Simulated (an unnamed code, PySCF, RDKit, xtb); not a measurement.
# CH5AlF2Si: a search for the lowest isomer, part 2 of 3

Task: start from the formula CH5AlF2Si, draw up candidate structures, narrow them down in stages, and characterise the one that lies lowest at 298.15 K.

xtb, the unnamed code and PySCF; isolated molecules. The steps go on from the part before.

### 6 Relaxing the best candidates

3 candidates are relaxed at PBE-D3(BJ)/def2-SVP (chosen among the lowest in one piece). The first, c347a:

Input file input.yaml:

```yaml
crystal:
  periodic: [false, false, false]
  atoms:
    - {symbol: C, position_ang: [-1.552563, 0.234737, 0.292565]}
    - {symbol: Al, position_ang: [-1.442950, 1.868785, 1.393315]}
    - {symbol: F, position_ang: [-1.061336, 3.335128, 0.736528]}
    - {symbol: F, position_ang: [-1.709603, 1.931232, 3.022442]}
    - {symbol: Si, position_ang: [-1.077684, 0.596906, -1.520147]}
    - {symbol: H, position_ang: [-0.901713, -0.532436, 0.717647]}
    - {symbol: H, position_ang: [-2.564861, -0.171228, 0.348426]}
    - {symbol: H, position_ang: [-1.982171, 1.607048, -2.073914]}
    - {symbol: H, position_ang: [-1.215149, -0.652664, -2.280357]}
    - {symbol: H, position_ang: [0.314227, 1.051633, -1.574959]}
basis:
  gaussian: {orbitals: def2-SVP}
hamiltonian: {xc: pbe, dispersion: d3bj}
scf: {lower_state_search: off}
relax: {f_tol: 0.003}
```

Run with:

```sh
dft run input.yaml --threads 2 --pin off --max-ram 4350MiB --events-out events.jsonl --progress --plain --runs-dir runs
```

The log of the run:

```text
Warning: RAYON_NUM_THREADS=2 ignored (pool sized by the plan → 2); use --threads N
The last accepted step is kept in runs//last_step.txt (removed where the run ends without a failure and the disk answers)
Functional definition: PBE
  name "PBE"
  parameter kappa = 0.804
  parameter beta = 0.06672455060314922
  exchange = pbe_x(kappa = kappa, mu = beta*pi^2/3)
  correlation = pbe_c(beta = beta)
these checks for a lower state are left out or cut short: stability, starts, cluster_reference, orbital_swaps, neighbouring_geometries, increment
1133 factors; their error is unknown
mean field evaluation 1: about -20995.1018 eV, gradient 7.4e1 eV
mean field evaluation 2: about -20969.4726 eV, gradient 1.3e2 eV
mean field evaluation 4: about -21006.3682 eV, gradient 1.0e1 eV
mean field evaluation 8: about -21006.5912 eV, gradient 5.2e-2 eV
mean field evaluation 16: about -21006.5164 eV, gradient 5.6e-5 eV
mean field -21006.51638590 eV, -771.9752384536 hartree, gradient 3.3e-6 eV, S^2 0.000000; 0 other end points of the search recorded, 0 dependent functions left out
the calculation of the forces begins
reference -21006.51643043 eV, -771.9752400899 hartree; 28, 28 occupied and 75, 75 virtual orbitals, 1133 factors
relax step   1: F+E_penalty+E_count = -21006.71143762 eV  Δ(F+E_penalty+E_count) = +0.000e0 eV  max|allowed force component| = 1.238e0 eV/Å  Δτ_max = 0.0000 Å  (17 SCF iters, accepted)
these checks for a lower state are left out or cut short: stability, starts, cluster_reference, orbital_swaps, neighbouring_geometries, increment
1133 factors; their error is unknown
mean field -21006.59986896 eV, -771.9783063996 hartree, gradient 1.7e-6 eV, S^2 0.000000; 0 other end points of the search recorded, 0 dependent functions left out
the calculation of the forces begins
reference -21006.59991352 eV, -771.9783080369 hartree; 28, 28 occupied and 75, 75 virtual orbitals, 1133 factors
relax step   2: F+E_penalty+E_count = -21006.79393337 eV  Δ(F+E_penalty+E_count) = -8.250e-2 eV  max|allowed force component| = 3.686e-1 eV/Å  Δτ_max = 0.0666 Å  (20 SCF iters, accepted)
these checks for a lower state are left out or cut short: stability, starts, cluster_reference, orbital_swaps, neighbouring_geometries, increment
1133 factors; their error is unknown
mean field evaluation 32: about -21006.6125 eV, gradient 5.9e-4 eV
mean field -21006.61245141 eV, -771.9787687958 hartree, gradient 1.9e-6 eV, S^2 0.000000; 0 other end points of the search recorded, 0 dependent functions left out
the calculation of the forces begins
reference -21006.61249590 eV, -771.9787704311 hartree; 28, 28 occupied and 75, 75 virtual orbitals, 1133 factors
relax step   3: F+E_penalty+E_count = -21006.80693327 eV  Δ(F+E_penalty+E_count) = -1.300e-2 eV  max|allowed force component| = 6.230e-2 eV/Å  Δτ_max = 0.0259 Å  (20 SCF iters, accepted)
[... from here on, the SCF cycles and remarks between the steps are left out ...]
relax step   4: F+E_penalty+E_count = -21006.80724207 eV  Δ(F+E_penalty+E_count) = -3.088e-4 eV  max|allowed force component| = 1.087e-1 eV/Å  Δτ_max = 0.0234 Å  (20 SCF iters, accepted)
relax step   5: F+E_penalty+E_count = -21006.80835990 eV  Δ(F+E_penalty+E_count) = -1.118e-3 eV  max|allowed force component| = 5.611e-2 eV/Å  Δτ_max = 0.0137 Å  (19 SCF iters, accepted)
relax step   6: F+E_penalty+E_count = -21006.80857662 eV  Δ(F+E_penalty+E_count) = -2.167e-4 eV  max|allowed force component| = 4.211e-2 eV/Å  Δτ_max = 0.0048 Å  (13 SCF iters, accepted)
relax step   7: F+E_penalty+E_count = -21006.80887106 eV  Δ(F+E_penalty+E_count) = -2.944e-4 eV  max|allowed force component| = 1.123e-2 eV/Å  Δτ_max = 0.0228 Å  (20 SCF iters, accepted)
relax step   8: F+E_penalty+E_count = -21006.80896482 eV  Δ(F+E_penalty+E_count) = -9.376e-5 eV  max|allowed force component| = 3.180e-3 eV/Å  Δτ_max = 0.0137 Å  (20 SCF iters, accepted)
relax step   9: F+E_penalty+E_count = -21006.80900816 eV  Δ(F+E_penalty+E_count) = -4.335e-5 eV  max|allowed force component| = 7.209e-3 eV/Å  Δτ_max = 0.0172 Å  (20 SCF iters, accepted)
relax step  10: F+E_penalty+E_count = -21006.80904962 eV  Δ(F+E_penalty+E_count) = -4.146e-5 eV  max|allowed force component| = 1.392e-2 eV/Å  Δτ_max = 0.0223 Å  (20 SCF iters, accepted)
relax step  11: F+E_penalty+E_count = -21006.80907403 eV  Δ(F+E_penalty+E_count) = -2.441e-5 eV  max|allowed force component| = 7.415e-2 eV/Å  Δτ_max = 0.0748 Å  (19 SCF iters, accepted)
relax step  12: F+E_penalty+E_count = -21006.80921586 eV  Δ(F+E_penalty+E_count) = -1.418e-4 eV  max|allowed force component| = 5.574e-2 eV/Å  Δτ_max = 0.0109 Å  (21 SCF iters, accepted)
relax step  13: F+E_penalty+E_count = -21006.80962406 eV  Δ(F+E_penalty+E_count) = -4.082e-4 eV  max|allowed force component| = 1.248e-2 eV/Å  Δτ_max = 0.0340 Å  (19 SCF iters, accepted)
relax step  14: F+E_penalty+E_count = -21006.81010772 eV  Δ(F+E_penalty+E_count) = -4.837e-4 eV  max|allowed force component| = 1.299e-1 eV/Å  Δτ_max = 0.1228 Å  (18 SCF iters, accepted)
relax step  15: F+E_penalty+E_count = -21006.81050717 eV  Δ(F+E_penalty+E_count) = -3.994e-4 eV  max|allowed force component| = 8.065e-2 eV/Å  Δτ_max = 0.0040 Å  (14 SCF iters, accepted)
relax step  16: F+E_penalty+E_count = -21006.81146463 eV  Δ(F+E_penalty+E_count) = -9.575e-4 eV  max|allowed force component| = 6.302e-2 eV/Å  Δτ_max = 0.0766 Å  (18 SCF iters, accepted)
relax step  17: F+E_penalty+E_count = -21006.80913896 eV  Δ(F+E_penalty+E_count) = +2.326e-3 eV  max|allowed force component| = 3.921e-1 eV/Å  Δτ_max = 0.1956 Å  (18 SCF iters, rejected (line search))
relax step  18: F+E_penalty+E_count = -21006.80767623 eV  Δ(F+E_penalty+E_count) = +3.788e-3 eV  max|allowed force component| = 3.613e-1 eV/Å  Δτ_max = 0.0287 Å  (20 SCF iters, rejected (line search))
relax step  19: F+E_penalty+E_count = -21006.81173512 eV  Δ(F+E_penalty+E_count) = -2.705e-4 eV  max|allowed force component| = 1.844e-2 eV/Å  Δτ_max = 0.0139 Å  (20 SCF iters, accepted)
relax step  20: F+E_penalty+E_count = -21006.81212999 eV  Δ(F+E_penalty+E_count) = -3.949e-4 eV  max|allowed force component| = 5.152e-2 eV/Å  Δτ_max = 0.0682 Å  (18 SCF iters, accepted)
relax step  21: F+E_penalty+E_count = -21006.81307332 eV  Δ(F+E_penalty+E_count) = -9.433e-4 eV  max|allowed force component| = 2.118e-1 eV/Å  Δτ_max = 0.1330 Å  (18 SCF iters, accepted)
relax step  22: F+E_penalty+E_count = -21006.81470953 eV  Δ(F+E_penalty+E_count) = -1.636e-3 eV  max|allowed force component| = 1.381e-1 eV/Å  Δτ_max = 0.0296 Å  (20 SCF iters, accepted)
relax step  23: F+E_penalty+E_count = -21006.81605254 eV  Δ(F+E_penalty+E_count) = -1.343e-3 eV  max|allowed force component| = 2.262e-1 eV/Å  Δτ_max = 0.1377 Å  (18 SCF iters, accepted)
relax step  24: F+E_penalty+E_count = -21006.81783878 eV  Δ(F+E_penalty+E_count) = -1.786e-3 eV  max|allowed force component| = 1.278e-1 eV/Å  Δτ_max = 0.0389 Å  (19 SCF iters, accepted)
relax step  25: F+E_penalty+E_count = -21006.81972495 eV  Δ(F+E_penalty+E_count) = -1.886e-3 eV  max|allowed force component| = 1.742e-1 eV/Å  Δτ_max = 0.1441 Å  (18 SCF iters, accepted)
relax step  26: F+E_penalty+E_count = -21006.82162189 eV  Δ(F+E_penalty+E_count) = -1.897e-3 eV  max|allowed force component| = 3.461e-1 eV/Å  Δτ_max = 0.1557 Å  (18 SCF iters, accepted)
relax step  27: F+E_penalty+E_count = -21006.82501843 eV  Δ(F+E_penalty+E_count) = -3.397e-3 eV  max|allowed force component| = 1.208e-1 eV/Å  Δτ_max = 0.0120 Å  (21 SCF iters, accepted)
relax step  28: F+E_penalty+E_count = -21006.82726822 eV  Δ(F+E_penalty+E_count) = -2.250e-3 eV  max|allowed force component| = 5.913e-2 eV/Å  Δτ_max = 0.1119 Å  (18 SCF iters, accepted)
relax step  29: F+E_penalty+E_count = -21006.82841289 eV  Δ(F+E_penalty+E_count) = -1.145e-3 eV  max|allowed force component| = 2.521e-1 eV/Å  Δτ_max = 0.1907 Å  (18 SCF iters, accepted)
relax step  30: F+E_penalty+E_count = -21006.83427251 eV  Δ(F+E_penalty+E_count) = -5.860e-3 eV  max|allowed force component| = 2.458e-2 eV/Å  Δτ_max = 0.1146 Å  (18 SCF iters, accepted)
relax step  31: F+E_penalty+E_count = -21006.83319257 eV  Δ(F+E_penalty+E_count) = +1.080e-3 eV  max|allowed force component| = 3.154e-1 eV/Å  Δτ_max = 0.1791 Å  (18 SCF iters, rejected (line search))
relax step  32: F+E_penalty+E_count = -21006.83558158 eV  Δ(F+E_penalty+E_count) = -1.309e-3 eV  max|allowed force component| = 6.187e-2 eV/Å  Δτ_max = 0.0895 Å  (19 SCF iters, accepted)
relax step  33: F+E_penalty+E_count = -21006.83611075 eV  Δ(F+E_penalty+E_count) = -5.292e-4 eV  max|allowed force component| = 1.626e-1 eV/Å  Δτ_max = 0.0958 Å  (19 SCF iters, accepted)
relax step  34: F+E_penalty+E_count = -21006.83749550 eV  Δ(F+E_penalty+E_count) = -1.385e-3 eV  max|allowed force component| = 9.186e-2 eV/Å  Δτ_max = 0.0401 Å  (20 SCF iters, accepted)
relax step  35: F+E_penalty+E_count = -21006.83803117 eV  Δ(F+E_penalty+E_count) = -5.357e-4 eV  max|allowed force component| = 4.158e-2 eV/Å  Δτ_max = 0.0183 Å  (20 SCF iters, accepted)
relax step  36: F+E_penalty+E_count = -21006.83874525 eV  Δ(F+E_penalty+E_count) = -7.141e-4 eV  max|allowed force component| = 3.611e-2 eV/Å  Δτ_max = 0.0595 Å  (18 SCF iters, accepted)
relax step  37: F+E_penalty+E_count = -21006.83922456 eV  Δ(F+E_penalty+E_count) = -4.793e-4 eV  max|allowed force component| = 7.125e-2 eV/Å  Δτ_max = 0.0919 Å  (18 SCF iters, accepted)
relax step  38: F+E_penalty+E_count = -21006.83945158 eV  Δ(F+E_penalty+E_count) = -2.270e-4 eV  max|allowed force component| = 2.678e-2 eV/Å  Δτ_max = 0.0123 Å  (21 SCF iters, accepted)
relax step  39: F+E_penalty+E_count = -21006.83957877 eV  Δ(F+E_penalty+E_count) = -1.272e-4 eV  max|allowed force component| = 9.876e-3 eV/Å  Δτ_max = 0.0202 Å  (20 SCF iters, accepted)
relax step  40: F+E_penalty+E_count = -21006.83961551 eV  Δ(F+E_penalty+E_count) = -3.673e-5 eV  max|allowed force component| = 1.177e-2 eV/Å  Δτ_max = 0.0183 Å  (20 SCF iters, accepted)
relax step  41: F+E_penalty+E_count = -21006.83954205 eV  Δ(F+E_penalty+E_count) = +7.345e-5 eV  max|allowed force component| = 2.112e-2 eV/Å  Δτ_max = 0.0282 Å  (19 SCF iters, rejected (line search))
relax step  42: F+E_penalty+E_count = -21006.83963210 eV  Δ(F+E_penalty+E_count) = -1.659e-5 eV  max|allowed force component| = 5.082e-3 eV/Å  Δτ_max = 0.0109 Å  (21 SCF iters, accepted)
relax step  43: F+E_penalty+E_count = -21006.83963418 eV  Δ(F+E_penalty+E_count) = -2.086e-6 eV  max|allowed force component| = 3.254e-3 eV/Å  Δτ_max = 0.0010 Å  (12 SCF iters, accepted)
these checks for a lower state are left out or cut short: stability, starts, cluster_reference, orbital_swaps, neighbouring_geometries, increment
1133 factors; their error is unknown
mean field -21006.64723383 eV, -771.9800470264 hartree, gradient 1.7e-6 eV, S^2 0.000000; 0 other end points of the search recorded, 0 dependent functions left out
the calculation of the forces begins
reference -21006.64727832 eV, -771.9800486615 hartree; 28, 28 occupied and 75, 75 virtual orbitals, 1133 factors
relax step  44: F+E_penalty+E_count = -21006.83963515 eV  Δ(F+E_penalty+E_count) = -9.620e-7 eV  max|allowed force component| = 1.230e-3 eV/Å  Δτ_max = 0.0009 Å  (12 SCF iters, accepted)
Total energy: -21006.83967964 eV, -771.9871192794 hartree
Atom 0 at    -1.780769     0.363062     0.237912 Å, force    -0.000899    -0.000166     0.001230 eV/Å
Atom 1 at    -1.511684     1.911178     1.365960 Å, force    -0.000411     0.001027    -0.000750 eV/Å
Atom 2 at    -2.540847     3.228773     1.318873 Å, force     0.000947    -0.001154     0.000207 eV/Å
Atom 3 at    -0.234543     2.009658     2.441376 Å, force    -0.000174     0.000198     0.000246 eV/Å
Atom 4 at    -0.900405     0.479742    -1.434907 Å, force    -0.000138    -0.000806    -0.000852 eV/Å
Atom 5 at    -1.409300    -0.538468     0.770752 Å, force     0.000101     0.000018    -0.000097 eV/Å
Atom 6 at    -2.869574     0.235637     0.056478 Å, force     0.000253    -0.000141    -0.000266 eV/Å
Atom 7 at    -1.393946     1.684952    -2.190883 Å, force    -0.000132     0.000459    -0.000211 eV/Å
Atom 8 at    -1.134892    -0.743632    -2.280057 Å, force     0.000091     0.000552     0.000370 eV/Å
Atom 9 at     0.582157     0.638240    -1.223957 Å, force     0.000362     0.000013     0.000124 eV/Å
Dipole moment:    -0.136624    -0.403127    -0.157545 e Å
Checks for a lower state left out: stability, starts, cluster_reference, orbital_swaps, neighbouring_geometries, increment
```

Wall time 65 s (2 threads of Arm Neoverse V1, shared host).


After the run. Bond lengths: C1–Al2 1.934 Å, Al2–F3 1.673 Å, Al2–F4 1.673 Å, C1–Si5 1.894 Å, C1–H6 1.111 Å, C1–H7 1.111 Å, Si5–H8 1.506 Å, Si5–H9 1.505 Å, Si5–H10 1.506 Å. Some angles: C1–Al2–F3 121.9°, C1–Al2–F4 121.9°, F3–Al2–F4 116.2°, Al2–C1–Si5 113.6°, Al2–C1–H6 108.9°, Al2–C1–H7 108.9°, Si5–C1–H6 108.6°, Si5–C1–H7 108.6°, C1–Si5–H8 109.9°, C1–Si5–H9 111.9°.

### 7 The relaxed candidates

```
label     spin  r2SCAN-D4/def2-SVP (kcal/mol)  PBE-D3(BJ)/def2-SVP, relaxed (kcal/mol)  time
c464a  singlet                            1.3                                      0.0  29 s
c347a  singlet                            0.0                                      0.6  65 s
 c087  singlet                            8.1                                      5.8  17 s
```

c464a: Bond lengths: Al2–F3 1.676 Å, Al2–F4 1.677 Å, C1–Si5 1.896 Å, Al2–Si5 2.436 Å, C1–H6 1.109 Å, C1–H7 1.108 Å, C1–H8 1.108 Å, Si5–H9 1.509 Å, Si5–H10 1.509 Å. Some angles: F3–Al2–F4 115.8°, F3–Al2–Si5 122.4°, F4–Al2–Si5 121.8°, C1–Si5–Al2 112.4°, C1–Si5–H9 110.7°, C1–Si5–H10 110.7°, Al2–Si5–H9 108.1°, Al2–Si5–H10 108.1°, Si5–C1–H6 110.4°, Si5–C1–H7 110.8°.

c347a: Bond lengths: C1–Al2 1.934 Å, Al2–F3 1.673 Å, Al2–F4 1.673 Å, C1–Si5 1.894 Å, C1–H6 1.111 Å, C1–H7 1.111 Å, Si5–H8 1.506 Å, Si5–H9 1.505 Å, Si5–H10 1.506 Å. Some angles: C1–Al2–F3 121.9°, C1–Al2–F4 121.9°, F3–Al2–F4 116.2°, Al2–C1–Si5 113.6°, Al2–C1–H6 108.9°, Al2–C1–H7 108.9°, Si5–C1–H6 108.6°, Si5–C1–H7 108.6°, C1–Si5–H8 109.9°, C1–Si5–H9 111.9°.

c087: Bond lengths: C1–Al2 2.025 Å, Al2–F3 2.019 Å, Al2–F4 1.688 Å, C1–Si5 1.835 Å, F3–Si5 1.765 Å, Si5–H6 1.496 Å, C1–H7 1.108 Å, Al2–H8 1.589 Å, Si5–H9 1.497 Å, C1–H10 1.108 Å. Some angles: C1–Al2–F3 81.6°, C1–Al2–F4 114.1°, F3–Al2–F4 101.9°, Al2–C1–Si5 90.8°, Al2–F3–Si5 93.1°, C1–Si5–F3 94.4°, C1–Al2–H8 123.4°, F3–Al2–H8 106.6°, F4–Al2–H8 118.3°, Al2–C1–H7 112.4°.

### 8 Harmonic analysis of the finalists

The lowest few in one piece go on as finalists. Harmonic vibrations at PBE-D3(BJ)/def2-SVP test each finalist and give the zero-point energy and the thermal terms. The first, c464a:

Input file input.yaml:

```yaml
crystal:
  periodic: [false, false, false]
  atoms:
    - {symbol: C, position_ang: [-2.608886, 1.476570, -0.910187]}
    - {symbol: Al, position_ang: [0.414921, -0.133451, 0.236423]}
    - {symbol: F, position_ang: [1.573178, -0.424969, 1.412738]}
    - {symbol: F, position_ang: [0.640670, -0.929520, -1.222585]}
    - {symbol: Si, position_ang: [-1.481372, 1.350303, 0.609324]}
    - {symbol: H, position_ang: [-3.459315, 2.157131, -0.704148]}
    - {symbol: H, position_ang: [-3.015654, 0.482632, -1.182856]}
    - {symbol: H, position_ang: [-2.051172, 1.869596, -1.783229]}
    - {symbol: H, position_ang: [-2.250213, 0.838158, 1.802728]}
    - {symbol: H, position_ang: [-0.946709, 2.708913, 0.991223]}
basis:
  gaussian: {orbitals: def2-SVP}
hamiltonian: {xc: pbe, dispersion: d3bj}
scf: {lower_state_search: off}
phonons: {}
```

Run with:

```sh
dft run input.yaml --threads 2 --pin off --max-ram 4350MiB --events-out events.jsonl --progress --plain --runs-dir runs
```

The log of the run, shortened:

```text
Warning: RAYON_NUM_THREADS=2 ignored (pool sized by the plan → 2); use --threads N
[... 2 set-up lines as earlier in the session ...]
[...]
1133 factors; their error is unknown
[...]
mean field -21006.68322239 eV, -771.9813695815 hartree, gradient 3.1e-6 eV, S^2 0.000000; 0 other end points of the search recorded, 0 dependent functions left out
[...]
reference -21006.68326663 eV, -771.9813712072 hartree; 28, 28 occupied and 75, 75 virtual orbitals, 1133 factors
[...]
Atom 9 at    -0.946709     2.708913     0.991223 Å, force    -0.000015    -0.000006    -0.000316 eV/Å
Dipole moment:    -0.438085     0.270111    -0.081276 e Å
Vibrations: 17.94 73.20 140.24 179.08 203.89 221.87 371.63 385.85 584.78 643.76 684.46 774.37 846.75 858.82 888.46 905.87 1215.99 1384.21 1384.57 2139.59 2144.63 2983.70 3085.92 3088.79 cm⁻¹, zero-point energy 1.562719 eV
Checks for a lower state left out: stability, starts, cluster_reference, orbital_swaps, neighbouring_geometries, increment
```

Run time: 63 s. Hardware: 2 threads of Arm Neoverse V1, shared host.

### 9 Zero-point energy and free-energy terms

At 298.15 K and 1 atm, ideal gas, rigid rotor and harmonic oscillator:

```
label                      SMILES     spin  point group  lowest mode (cm⁻¹)  zero-point (kcal/mol)  G − E (kcal/mol)
c464a         C[SiH2][Al]([F])[F]  singlet           Cs                  18                   36.0              14.3
c347a     [F][Al]([F])[CH2][SiH3]  singlet           Cs                  31                   34.6              13.5
 c087  [F][AlH]1[CH2][SiH2][F]1 ‡  singlet           C1                  80                   34.4              14.4
```

Chiral structures get −RT ln 2 for their mirror image.

‡ marks the bonded skeleton alone, with all bonds drawn single: no Lewis structure was assigned that passes a check against the bond lengths.

### 10 The final energy

Single points at CCSD(T)/def2-SVP + MP2/def2-TZVPP - MP2/def2-SVP on the refined geometries decide the order.

c464a, CCSD(T)/def2-SVP:

Input file input.yaml:

```yaml
crystal:
  periodic: [false, false, false]
  atoms:
    - symbol: C
      position_ang: [-2.608886, 1.476570, -0.910187]
    - symbol: Al
      position_ang: [0.414921, -0.133451, 0.236423]
    - symbol: F
      position_ang: [1.573178, -0.424969, 1.412738]
    - symbol: F
      position_ang: [0.640670, -0.929520, -1.222585]
    - symbol: Si
      position_ang: [-1.481372, 1.350303, 0.609324]
    - symbol: H
      position_ang: [-3.459315, 2.157131, -0.704148]
    - symbol: H
      position_ang: [-3.015654, 0.482632, -1.182856]
    - symbol: H
      position_ang: [-2.051172, 1.869596, -1.783229]
    - symbol: H
      position_ang: [-2.250213, 0.838158, 1.802728]
    - symbol: H
      position_ang: [-0.946709, 2.708913, 0.991223]
basis:
  gaussian:
    orbitals: def2-SVP
correlation:
  method: ccsd_t
  frozen_orbitals: {H: 0, Al: 5, C: 1, Si: 5, F: 1}
```

Run with:

```sh
dft run input.yaml --threads 2 --pin off --max-ram 4350MiB --events-out events.jsonl --progress --plain --runs-dir runs
```

The log of the run, shortened:

```text
Warning: RAYON_NUM_THREADS=2 ignored (pool sized by the plan → 2); use --threads N
Functional definition: HF
  name "HF"
[...]
988 factors; integrals over basis functions are off by at most 1.1e-3 eV
[...]
mean field -20961.16760134 eV, -770.3087013594 hartree, gradient 8.2e-6 eV, S^2 0.000000; 0 other end points of the search recorded, 0 dependent functions left out
13 core orbitals not correlated: weight in the atoms' cores, before any rotation towards them, 1.000 or more for the frozen orbitals, at most 0.000 for the correlated occupied ones
reference -20961.16760134 eV, -770.3087013594 hartree; 15, 15 occupied and 75, 75 virtual orbitals, 988 factors
second order -18.41416771 eV of doubles, -0.00000000 eV of singles
cycle   1  -19.00919472 eV  change   -6.0e-1 eV  update   1.1e-1
[...]
cycle   9  -19.59296240 eV  change   -3.4e-6 eV  update   1.5e-5
perturbative correction -0.38828588 eV, -0.0142692431 hartree
Total energy: -20981.14884963 eV, -771.0429986902 hartree
```

Run time: 7.2 s. Hardware: 2 threads of Arm Neoverse V1, shared host.

### 11 c464a at MP2/def2-TZVPP

Input file input.yaml:

```yaml
crystal:
  periodic: [false, false, false]
  atoms:
    - {symbol: C, position_ang: [-2.608886, 1.476570, -0.910187]}
    - {symbol: Al, position_ang: [0.414921, -0.133451, 0.236423]}
    - {symbol: F, position_ang: [1.573178, -0.424969, 1.412738]}
    - {symbol: F, position_ang: [0.640670, -0.929520, -1.222585]}
    - {symbol: Si, position_ang: [-1.481372, 1.350303, 0.609324]}
    - {symbol: H, position_ang: [-3.459315, 2.157131, -0.704148]}
    - {symbol: H, position_ang: [-3.015654, 0.482632, -1.182856]}
    - {symbol: H, position_ang: [-2.051172, 1.869596, -1.783229]}
    - {symbol: H, position_ang: [-2.250213, 0.838158, 1.802728]}
    - {symbol: H, position_ang: [-0.946709, 2.708913, 0.991223]}
basis:
  gaussian:
    orbitals: def2-TZVPP
correlation:
  method: mp2
  frozen_orbitals: {H: 0, Al: 5, C: 1, Si: 5, F: 1}
```

Run with:

```sh
dft run input.yaml --threads 2 --pin off --max-ram 4350MiB --events-out events.jsonl --progress --plain --runs-dir runs
```

The log of the run, shortened:

```text
Warning: RAYON_NUM_THREADS=2 ignored (pool sized by the plan → 2); use --threads N
[... 2 set-up lines as earlier in the session ...]
[...]
1473 factors; integrals over basis functions are off by at most 1.2e-3 eV
[...]
mean field -20974.51858000 eV, -770.7993407756 hartree, gradient 3.1e-6 eV, S^2 0.000000; 0 other end points of the search recorded, 0 dependent functions left out
13 core orbitals not correlated: weight in the atoms' cores, before any rotation towards them, 1.000 or more for the frozen orbitals, at most 0.000 for the correlated occupied ones
reference -20974.51858000 eV, -770.7993407756 hartree; 15, 15 occupied and 219, 219 virtual orbitals, 1473 factors
second order -23.92798807 eV of doubles, -0.00000000 eV of singles
Total energy: -20998.44656807 eV, -771.6786781183 hartree
```

Run time: 5.1 s. Hardware: 2 threads of Arm Neoverse V1, shared host.

(Continued in part 3 of 3.)
